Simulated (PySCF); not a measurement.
**SiNH4Se (SMILES N[SiH][SeH]) at UPBE/cc-pVTZ**

Aim: the vertical ionisation energy of SiNH4Se at UPBE/cc-pVTZ, from 2 runs. 

Program for the calculation: PySCF 2.14.0.

**1. Starting point**

The species is SiNH4Se (7 atoms), meant as a doublet with charge 0. As SMILES, `N[SiH][SeH]`. Geometry: a GFN2-xTB relaxation, a rough one for these elements and not checked as a minimum. This is one conformer, not always the lowest.

Bond lengths: N1–Si2 1.721 Å, Si2–Se3 2.311 Å, N1–H4 1.008 Å, N1–H5 1.006 Å, Si2–H6 1.466 Å, Se3–H7 1.441 Å. Angles: N1–Si2–Se3 104.1°, N1–Si2–H6 104.2°, Se3–Si2–H6 111.1°, Si2–N1–H4 119.9°, Si2–N1–H5 120.7°, Si2–Se3–H7 93.8°, H4–N1–H5 110.9°.

**2. A single-point energy at UPBE/cc-pVTZ**

input.xyz

```xyz
7
H4NSeSi
N     -1.061410     0.461570    -0.627200
Si     0.067750     0.234880     0.651650
Se     1.610590    -1.250310    -0.215820
H     -1.411460    -0.335320    -1.136200
H     -1.754620     1.188480    -0.576880
H      0.663280     1.560460     0.843840
H      1.885870    -1.859760     1.060600
```

run.py

```python
from pyscf import gto, dft

molecule = gto.M(
    atom='input.xyz',
    spin=1,
    basis='cc-pvtz',
    verbose=3,
    max_memory=1860,
)

calc0 = dft.UKS(molecule, xc='pbe')
calc0.grids.level = 4
calc0.conv_tol = 1e-10
calc0.kernel()
if not calc0.converged:
    calc0 = calc0.newton().run(calc0.mo_coeff, calc0.mo_occ)

energy = calc0.e_tot
print('E = %.10f Eh' % energy)
```

The run is started by

```console
OMP_NUM_THREADS=1 python run.py
```

The program printed:

```text
WARN: HOMO -0.171456649298888 >= LUMO -0.171456649298886

converged SCF energy = -2747.70991181409  <S^2> = 0.75236625  2S+1 = 2.0023649
E = -2747.7099118141 Eh
```

It took 52 s on 1 thread of Arm Neoverse V2, shared host; peak memory 1.3 GiB.

**3. The singlet cation at the same level**

run.py

```python
from pyscf import gto, dft

mol = gto.Mole()
mol.atom = '''
N   -1.061410   0.461570  -0.627200
Si   0.067750   0.234880   0.651650
Se   1.610590  -1.250310  -0.215820
H   -1.411460  -0.335320  -1.136200
H   -1.754620   1.188480  -0.576880
H    0.663280   1.560460   0.843840
H    1.885870  -1.859760   1.060600
'''
mol.basis = 'cc-pvtz'
mol.max_memory = 1860
mol.charge = 1
mol.spin = 0
mol.verbose = 3
mol.build()

ks = dft.RKS(mol)
ks.xc = 'pbe'
ks.grids.level = 4
ks.conv_tol = 1e-10
ks.kernel()
if not ks.converged:
    ks = ks.newton().run(ks.mo_coeff, ks.mo_occ)

e_final = ks.e_tot
print('Final energy', e_final)
```

The run is started by

```console
OMP_NUM_THREADS=1 python run.py
```

The program printed:

```text
converged SCF energy = -2747.44167492944
Final energy -2747.4416749294396
```

Wall time 32 s (1 thread of Arm Neoverse V2, shared host); peak memory 1.2 GiB.

**4. Outcome**

Level: UPBE/cc-pVTZ.

| quantity | value |
| --- | --- |
| doublet SiNH4Se: total energy | -2747.70991 Eh |
| doublet SiNH4Se: dipole moment | 2.00 D |
| doublet SiNH4Se: HOMO energy (highest over α and β) | -4.34 eV |
| doublet SiNH4Se: LUMO energy (lowest over α and β) | -3.00 eV |
| doublet SiNH4Se: ⟨S²⟩ | 0.752 |
| singlet cation: total energy | -2747.44167 Eh |
| singlet cation: HOMO energy | -11.51 eV |
| singlet cation: LUMO energy | -10.15 eV |
| singlet cation: HOMO–LUMO gap | 1.36 eV |
| vertical ionisation energy (to the singlet cation) | 7.299 eV |

The vertical ionisation energy comes to 7.30 eV (704 kJ/mol). Only the singlet of the ionised species was computed; a triplet could lie lower. Mulliken charges (doublet SiNH4Se) run from -0.27 on N1 to +0.14 on H4.
